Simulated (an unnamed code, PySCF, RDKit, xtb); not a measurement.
# AlGeH4I: a search for the lowest isomer, part 2 of 2

Only the formula AlGeH4I is given. Aim: find the structure of lowest free energy at 298.15 K, then its properties.

xtb, the unnamed code and PySCF; isolated molecules.

## Step 13: Free energies and the winner

Energies in kcal/mol from c263a; G adds the thermal terms to the CCSD(T)/def2-TZVP energy.

| label | SMILES | spin | PBE0-D3(BJ)/def2-SVP | HF/def2-TZVP | MP2/def2-TZVP | CCSD(T)/def2-TZVP | G | share at equilibrium | T1 |
| --- | --- | --- | --- | --- | --- | --- | --- | --- | --- |
| c263a | [I][AlH]1[H][GeH][H]1 ‡ | singlet | 0.0 | 0.0 | 0.0 | 0.0 | 0.0 | 92.6 % | 0.012 |
| c834ar | [AlH2]1[GeH2][I]1 ‡ | singlet | 2.2 | 0.8 | 0.7 | 1.8 | 1.5 | 7.4 % | 0.011 |
| c034 | [H]1[AlH2][I][GeH]1 ‡ | singlet | 6.6 | 7.1 | 6.8 | 7.0 | 6.1 | < 0.1 % | 0.011 |

‡ marks the bonded skeleton alone, with all bonds drawn single: no Lewis structure was assigned that passes a check against the bond lengths.

Lowest found: c263a, `[I][AlH]1[H][GeH][H]1` ‡, a singlet of point group Cs. Bond lengths: Al1–I3 2.476 Å, Ge2–H4 1.590 Å, Ge2–H5 1.717 Å, Ge2–H6 1.717 Å, Al1–H7 1.578 Å. Angles: I3–Al1–H7 120.0°, H4–Ge2–H5 87.2°, H4–Ge2–H6 87.2°, H5–Ge2–H6 82.3°. H5 bridges Ge2 and Al1 (1.717 and 1.775 Å); H6 bridges Ge2 and Al1 (1.717 and 1.775 Å).

```xyz
7

Al   -2.1181    0.5202    0.7399
Ge   -1.3195    1.9987   -1.2976
I    -1.3179   -1.8141    0.9403
H    -0.5629    0.6334   -1.6028
H    -2.6803    1.0481   -0.8582
H    -0.9086    1.7594    0.3523
H    -3.0980    1.1147    1.8247
```

‡ marks the bonded skeleton alone, with all bonds drawn single: no Lewis structure was assigned that passes a check against the bond lengths.

## Step 14: Density, orbitals and dipole (PBE0/def2-TZVPD)

File input.yaml:

```yaml
crystal:
  periodic: [false, false, false]
  atoms:
    - {symbol: Al, position_ang: [-2.118141, 0.520212, 0.739945]}
    - {symbol: Ge, position_ang: [-1.319549, 1.998703, -1.297603]}
    - {symbol: I, position_ang: [-1.317863, -1.814089, 0.940302]}
    - {symbol: H, position_ang: [-0.562881, 0.633444, -1.602833]}
    - {symbol: H, position_ang: [-2.680318, 1.048105, -0.858243]}
    - {symbol: H, position_ang: [-0.908566, 1.759397, 0.352304]}
    - {symbol: H, position_ang: [-3.097973, 1.114686, 1.824702]}
basis:
  gaussian:
    orbitals: def2-TZVPD
total_charge: 0
hamiltonian:
  xc: {name: PBE0}
output: {forces: true, orbitals: {seedname: orbitals}}
```

Command:

```console
$ dft run input.yaml --threads 2 --pin off --max-ram 4350MiB --events-out events.jsonl --progress --plain --runs-dir runs
```

Output, cut to the lines that bear on the results:

```text
Warning: RAYON_NUM_THREADS=2 ignored (pool sized by the plan → 2); use --threads N
Functional definition: PBE0
  name "PBE0"
[...]
1383 factors; their error is unknown
[...]
mean field -71272.72983267 eV, -2619.2245109590 hartree, gradient 5.4e-5 eV, S^2 0.000000; 0 other end points of the search recorded, 0 dependent functions left out
[...]
reference -71272.72987161 eV, -2619.2245123903 hartree; 37, 37 occupied and 155, 155 virtual orbitals, 1383 factors
[...]
Atom 2 at    -1.317863    -1.814089     0.940302 Å, force    -0.004645    -0.002042     0.007988 eV/Å
Atom 3 at    -0.562881     0.633444    -1.602833 Å, force    -0.034285     0.032376     0.031115 eV/Å
Atom 4 at    -2.680318     1.048105    -0.858243 Å, force     0.026446     0.012141    -0.002765 eV/Å
Atom 5 at    -0.908566     1.759397     0.352304 Å, force    -0.009732    -0.002345    -0.027456 eV/Å
Atom 6 at    -3.097973     1.114686     1.824702 Å, force     0.027130    -0.012248    -0.032510 eV/Å
Dipole moment:     0.007035     0.267129    -0.167264 e Å
```

Run time: 6.6 s. Hardware: 2 threads of Arm Neoverse V2, shared host; peak memory 0.59 GiB.

## Step 15: Frequencies after a tight-binding relaxation (GFN2-xTB)

File start.xyz:

```xyz
7
c263a
Al    -2.118141     0.520212     0.739945
Ge    -1.319549     1.998703    -1.297603
I     -1.317863    -1.814089     0.940302
H     -0.562881     0.633444    -1.602833
H     -2.680318     1.048105    -0.858243
H     -0.908566     1.759397     0.352304
H     -3.097973     1.114686     1.824702
```

Command:

```console
$ xtb start.xyz --gfn 2 --ohess tight
```

Output, cut to the lines that bear on the results:

```text
[...]
         ::                     SUMMARY                     ::
         :::::::::::::::::::::::::::::::::::::::::::::::::::::
         :: total energy              -8.929954311283 Eh    ::
         :: gradient norm              0.000126098045 Eh/a0 ::
         :: HOMO-LUMO gap              3.697882466318 eV    ::
         ::.................................................::
         :: SCC energy                -8.958551792441 Eh    ::
         :: -> isotropic ES            0.017237415412 Eh    ::
         :: -> anisotropic ES         -0.000857212161 Eh    ::
         :: -> anisotropic XC         -0.008304680882 Eh    ::
         :: -> dispersion             -0.005934950712 Eh    ::
         :: repulsion energy           0.028597481158 Eh    ::
         :: add. restraining           0.000000000000 Eh    ::
         :: total charge              -0.000000000000 e     ::
         :::::::::::::::::::::::::::::::::::::::::::::::::::::
[...]
          | TOTAL ENERGY               -8.929954311283 Eh   |
          | TOTAL ENTHALPY             -8.897120692620 Eh   |
          | TOTAL FREE ENERGY          -8.937425374576 Eh   |
          | GRADIENT NORM               0.000126181995 Eh/α |
[...]
```

## Step 16: Electronic excitations (TD-B3LYP/def2-SVPD)

An in-house driver calls PySCF's response routines at TD-B3LYP/def2-SVPD; it has no typed input.

Output:

```text
coarse grid: 31688 points
cycle   1  E = -2615.8391797527  dE = -2.862e+01  |g| = 3.558e+00  |ddm| = 1.102e+01
cycle   2  E = -2600.9616783630  dE =  1.488e+01  |g| = 4.868e+00  |ddm| = 1.566e+01
cycle   3  E = -2615.8899889396  dE = -1.493e+01  |g| = 2.380e+00  |ddm| = 1.376e+01
cycle   4  E = -2619.3041749633  dE = -3.414e+00  |g| = 5.624e-01  |ddm| = 5.269e+00
cycle   5  E = -2619.2762264632  dE =  2.795e-02  |g| = 5.613e-01  |ddm| = 2.068e+00
cycle   6  E = -2619.4001073735  dE = -1.239e-01  |g| = 8.794e-02  |ddm| = 9.902e-01
cycle   7  E = -2619.4012009902  dE = -1.094e-03  |g| = 6.867e-02  |ddm| = 2.611e-01
cycle   8  E = -2619.4031632943  dE = -1.962e-03  |g| = 4.966e-03  |ddm| = 1.286e-01
cycle   9  E = -2619.4031738451  dE = -1.055e-05  |g| = 1.459e-03  |ddm| = 1.232e-02
cycle  10  E = -2619.4031746029  dE = -7.579e-07  |g| = 3.588e-04  |ddm| = 3.063e-03
final grid: 60464 points
cycle  11  E = -2619.4031996099  dE = -4.485e-08  |g| = 3.337e-04  |ddm| = 2.806e-03
cycle  12  E = -2619.4031996081  dE =  1.794e-09  |g| = 3.428e-04  |ddm| = 1.088e-03
cycle  13  E = -2619.4031996532  dE = -4.508e-08  |g| = 2.945e-05  |ddm| = 5.663e-04
cycle  14  E = -2619.4031996535  dE = -3.001e-10  |g| = 5.250e-06  |ddm| = 5.911e-05
converged SCF energy = -2619.4031996535

Static polarisability (au): isotropic 104.015, principal 78.868 95.300 137.877

Singlet excitations
state   eV       nm        f      main configurations
  1   4.1804    296.6   0.00845   H->L 0.99
  2   4.8082    257.9   0.01569   H-1->L 0.86, H->L+1 0.12
  3   4.8406    256.1   0.00672   H-2->L 0.98
  4   5.0059    247.7   0.13556   H->L+1 0.83, H-1->L 0.11
  5   5.3041    233.8   0.01221   H-1->L+1 0.98
  6   5.5935    221.7   0.10548   H-2->L+1 0.87
  7   5.7420    215.9   0.00022   H-3->L 0.98
  8   6.0013    206.6   0.00573   H->L+2 0.90

Triplet excitations (Tamm-Dancoff, eV): 3.6173 4.3710 4.5189
```

The roots found:

| excited state | energy (eV) | strength |
| --- | --- | --- |
| 1 | 4.180 | 0.0084 |
| 2 | 4.808 | 0.0157 |
| 3 | 4.841 | 0.0067 |
| 4 | 5.006 | 0.1356 |
| 5 | 5.304 | 0.0122 |
| 6 | 5.593 | 0.1055 |
| 7 | 5.742 | 0.0002 |
| 8 | 6.001 | 0.0057 |

## Step 17: The cation at the same geometry (PBE0/def2-TZVPD)

File input.yaml:

```yaml
crystal:
  periodic: [false, false, false]
  atoms:
    - symbol: Al
      position_ang: [-2.118141, 0.520212, 0.739945]
    - symbol: Ge
      position_ang: [-1.319549, 1.998703, -1.297603]
    - symbol: I
      position_ang: [-1.317863, -1.814089, 0.940302]
    - symbol: H
      position_ang: [-0.562881, 0.633444, -1.602833]
    - symbol: H
      position_ang: [-2.680318, 1.048105, -0.858243]
    - symbol: H
      position_ang: [-0.908566, 1.759397, 0.352304]
    - symbol: H
      position_ang: [-3.097973, 1.114686, 1.824702]
basis:
  gaussian:
    orbitals: def2-TZVPD
total_charge: 1
magnetization:
  spin_polarized: true
  initial_magnetization: 1
hamiltonian:
  xc: {name: PBE0}
```

Command:

```console
$ dft run input.yaml --threads 2 --pin off --max-ram 4350MiB --events-out events.jsonl --progress --plain --runs-dir runs
```

Output, cut to the lines that bear on the results:

```text
Warning: RAYON_NUM_THREADS=2 ignored (pool sized by the plan → 2); use --threads N
[... 2 set-up lines as earlier in the session ...]
[...]
1383 factors; their error is unknown
[...]
mean field -71263.64158848 eV, -2618.8905241456 hartree, gradient 2.1e-5 eV, S^2 0.760496; 4 other end points of the search recorded, 0 dependent functions left out
reference -71263.64162142 eV, -2618.8905253559 hartree; 37, 36 occupied and 155, 156 virtual orbitals, 1383 factors
Total energy: -71263.64162142 eV, -2618.8905253559 hartree
```

It took 15 s on 2 threads of Arm Neoverse V2, shared host; peak memory 0.79 GiB.

Difference from the parent: 9.09 eV.

## Step 18: The anion at the same geometry (PBE0/def2-TZVPD)

File input.yaml:

```yaml
crystal:
  periodic: [false, false, false]
  atoms:
    - {symbol: Al, position_ang: [-2.118141, 0.520212, 0.739945]}
    - {symbol: Ge, position_ang: [-1.319549, 1.998703, -1.297603]}
    - {symbol: I, position_ang: [-1.317863, -1.814089, 0.940302]}
    - {symbol: H, position_ang: [-0.562881, 0.633444, -1.602833]}
    - {symbol: H, position_ang: [-2.680318, 1.048105, -0.858243]}
    - {symbol: H, position_ang: [-0.908566, 1.759397, 0.352304]}
    - {symbol: H, position_ang: [-3.097973, 1.114686, 1.824702]}
basis:
  gaussian:
    orbitals: def2-TZVPD
total_charge: -1
magnetization:
  spin_polarized: true
  initial_magnetization: 1
hamiltonian:
  xc: pbe0
scf:
  lower_state_search: off
```

Command:

```console
$ dft run input.yaml --threads 2 --pin off --max-ram 4350MiB --events-out events.jsonl --progress --plain --runs-dir runs
```

Output, cut to the lines that bear on the results:

```text
Warning: RAYON_NUM_THREADS=2 ignored (pool sized by the plan → 2); use --threads N
[... 2 set-up lines as earlier in the session ...]
[...]
1383 factors; their error is unknown
[...]
mean field -71273.15253353 eV, -2619.2400449292 hartree, gradient 7.3e-6 eV, S^2 0.757222; 0 other end points of the search recorded, 0 dependent functions left out
reference -71273.15257778 eV, -2619.2400465556 hartree; 38, 37 occupied and 154, 155 virtual orbitals, 1383 factors
Total energy: -71273.15257778 eV, -2619.2400465556 hartree
Checks for a lower state left out: stability, starts, cluster_reference, orbital_swaps, neighbouring_geometries, increment
```

It took 6.6 s on 2 threads of Arm Neoverse V2, shared host; peak memory 0.69 GiB.

Parent less the species with the added electron: 0.42 eV.

## Step 19: The triplet at the same geometry (PBE0/def2-TZVPD)

input.yaml, as its differences from that of step 18:

```diff
@@ -11,11 +11,4 @@
 basis:
-  gaussian:
-    orbitals: def2-TZVPD
-total_charge: -1
-magnetization:
-  spin_polarized: true
-  initial_magnetization: 1
-hamiltonian:
-  xc: pbe0
-scf:
-  lower_state_search: off
+  gaussian: {orbitals: def2-TZVPD}
+magnetization: {spin_polarized: true, initial_magnetization: 2}
+hamiltonian: {xc: pbe0}
```

Command:

```console
$ dft run input.yaml --threads 2 --pin off --max-ram 4350MiB --events-out events.jsonl --progress --plain --runs-dir runs
```

Output, cut to the lines that bear on the results:

```text
Warning: RAYON_NUM_THREADS=2 ignored (pool sized by the plan → 2); use --threads N
[... 2 set-up lines as earlier in the session ...]
[...]
1383 factors; their error is unknown
[...]
mean field -71269.13512772 eV, -2619.0924079888 hartree, gradient 4.7e-5 eV, S^2 2.008352; 2 other end points of the search recorded, 0 dependent functions left out
reference -71269.13517130 eV, -2619.0924095904 hartree; 38, 36 occupied and 154, 156 virtual orbitals, 1383 factors
Total energy: -71269.13517130 eV, -2619.0924095904 hartree
```

Run time: 12 s. Hardware: 2 threads of Arm Neoverse V2, shared host; peak memory 0.79 GiB.

It lies 3.59 eV above the singlet.

## Step 20: Results

What follows sums up all 2 parts.

```
                                                       quantity                                                                              value
                                         lowest structure found                                                      hydrogen-bridged, singlet, Cs
                                                  next finalist                             [AlH2]1[GeH2][I]1 ‡, singlet, 1.5 kcal/mol higher in G
                      share at equilibrium, among the finalists                                                                             92.6 %
                                                         funnel  10 starts, 9 minima at GFN2-xTB, 8 screening runs, 1 rescued, 5 relaxed, 3 ranked
harmonic wavenumbers, lowest and highest (PBE0-D3(BJ)/def2-SVP)                                                                   80 and 1976 cm⁻¹
                            rotational constants, same geometry                                                      0.3262, 0.01831, 0.01743 cm⁻¹
                                dipole moment (PBE0/def2-TZVPD)                                                                             1.51 D
                                  HOMO energy (PBE0/def2-TZVPD)                                                                           -7.31 eV
                                  LUMO energy (PBE0/def2-TZVPD)                                                                           -1.92 eV
                                HOMO–LUMO gap (PBE0/def2-TZVPD)                                                                            5.38 eV
                         lowest excitation (TD-B3LYP/def2-SVPD)                                                                4.18 eV (f = 0.008)
                   strongest of the states computed, same level                                                                5.01 eV (f = 0.136)
            lowest triplet excitation, same level, Tamm-Dancoff                                                                            3.62 eV
                                     vertical ionisation energy                                                                            9.09 eV
                                     vertical electron affinity                                                                            0.42 eV
                                  vertical triplet less singlet                                                                           +3.59 eV
```

In words: The lowest structure found is a hydrogen-bridged structure, in which H5 bridges Ge2 and Al1 (1.717 and 1.775 Å); H6 bridges Ge2 and Al1 (1.717 and 1.775 Å). Its margin of 1.5 kcal/mol is inside the likely error of CCSD(T)/def2-TZVP with harmonic terms (about 2 kcal/mol), so the order of the first two is not settled. PBE0-D3(BJ)/def2-SVP, HF/def2-TZVP and MP2/def2-TZVP already put its bonding pattern lowest among the structures in one piece. Spin-orbit coupling, which matters for elements this heavy, is left out. Lowest found is not proven lowest: the search is finite, and each finalist counts with one conformer. Patterns outside the rules of the enumeration were met only by chance. The lowest isomer need not be the one that is made and kept in a bottle, which depends on barriers.

‡ marks the bonded skeleton alone, with all bonds drawn single: no Lewis structure was assigned that passes a check against the bond lengths.
